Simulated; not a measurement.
# YCrO4 (zircon): the cost of one run

Computed with an electronic-structure code (DFT PBE, scalar-relativistic, plane waves, PAW, unless a step's input says otherwise).

## 1. The structure to begin with

It takes space group I4_1/amd (No. 141, tetragonal). Conventional cell: a = 7.089 Å, b = 7.089 Å, c = 6.281 Å, α = 90.00°, β = 90.00°, γ = 90.00°. Y (site symmetry -4m2) is surrounded by 8 O at 2.34 to 2.46 Å. Cr (site symmetry -4m2) has 4 O at 1.63 Å as nearest neighbours. 

As a file:

```
Y Cr O
1.0
    -3.54450    3.54450    3.14050
     3.54450   -3.54450    3.14050
     3.54450    3.54450   -3.14050
Y Cr O
2 2 8
Direct
  0.87500 0.12500 0.75000
  0.12500 0.87500 0.25000
  0.62500 0.37500 0.25000
  0.37500 0.62500 0.75000
  0.64020 0.21190 0.42830
  0.35980 0.78810 0.57170
  0.21190 0.28360 0.57170
  0.78810 0.71640 0.42830
  0.28360 0.21190 0.07170
  0.71640 0.78810 0.92830
  0.21190 0.64020 0.92830
  0.78810 0.35980 0.07170
```

## 2. Cell and atoms relaxed at 0 GPa

The input, input.yaml:

```yaml
crystal:
  lattice:
    - [-3.5445, 3.5445, 3.1405]
    - [3.5445, -3.5445, 3.1405]
    - [3.5445, 3.5445, -3.1405]
  atoms:
    - { symbol: "Y", position: [0.875, 0.125, 0.75] }
    - { symbol: "Y", position: [0.125, 0.875, 0.25] }
    - { symbol: Cr, position: [0.625, 0.375, 0.25], spin: 1.0 }
    - { symbol: Cr, position: [0.375, 0.625, 0.75], spin: -1.0 }
    - { symbol: O, position: [0.6402, 0.2119, 0.4283] }
    - { symbol: O, position: [0.3598, 0.7881, 0.5717] }
    - { symbol: O, position: [0.2119, 0.2836, 0.5717] }
    - { symbol: O, position: [0.7881, 0.7164, 0.4283] }
    - { symbol: O, position: [0.2836, 0.2119, 0.0717] }
    - { symbol: O, position: [0.7164, 0.7881, 0.9283] }
    - { symbol: O, position: [0.2119, 0.6402, 0.9283] }
    - { symbol: O, position: [0.7881, 0.3598, 0.0717] }
magnetization:
  spin_polarized: true
scf:
  occupations: { method: gaussian, width: 0.02 }
output:
  forces: true
  stress: true
  eigenvalues: true
  populations: true
  write_density: true
  write_potential: true
  elf: true
  volumetric_format: npy
hamiltonian:
  xc: pbe
basis:
  ecutwfc: 520
kpoints:
  mp_grid: { grid: [4, 4, 4] }
relax:
  f_tol: 0.005
  max_steps: 60
  cell: { stress_tol: 0.03, p_target: 0 }
```

Run with:

```sh
$ dft run input.yaml --threads 4 --pin off --max-ram 10240MiB --backend cpu --events-out ev --progress --plain --runs-dir out
```

**Question.** How long does this run take on 4 threads of Intel Xeon Platinum 8175M at 2.50GHz (Skylake/Cascade Lake), shared host, and how much memory does it need?

About 81 s, with a peak of 0.88 GiB.
